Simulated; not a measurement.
# HfZr3Se8: a closer look at a trial structure, part 3 of 3

This session takes a relaxed cell of HfZr3Se8 and sets out to see whether it has a gap, which orbitals make up the states near it and how charge is shared, tighten the relaxation and compute its phonons.

DFT PBE, scalar-relativistic, plane waves, PAW.

## 8. Results

This closing draws on all 3 parts.

| quantity | value |
| --- | --- |
| gap | 0.42 eV, indirect on the path |

In words: It has a gap of 0.42 eV, with the valence top at Γ and the conduction bottom at A on the path. Of the projected weight, the top eV of the valence band is Se 4p (90 %), and the lowest eV of the conduction band Zr 4d (67 %) and Se 4p (18 %). These runs have no spin-orbit coupling; with Hf it would split and shift bands.

Time and hardware: 6 of the runs behind this (1 unconverged or failed) lasted 2.4 s to 33 min of wall time each (median 1.9 min), on 4 threads of Intel Xeon Platinum 8488C (Sapphire Rapids). The hosts were shared, and the program was a development build.
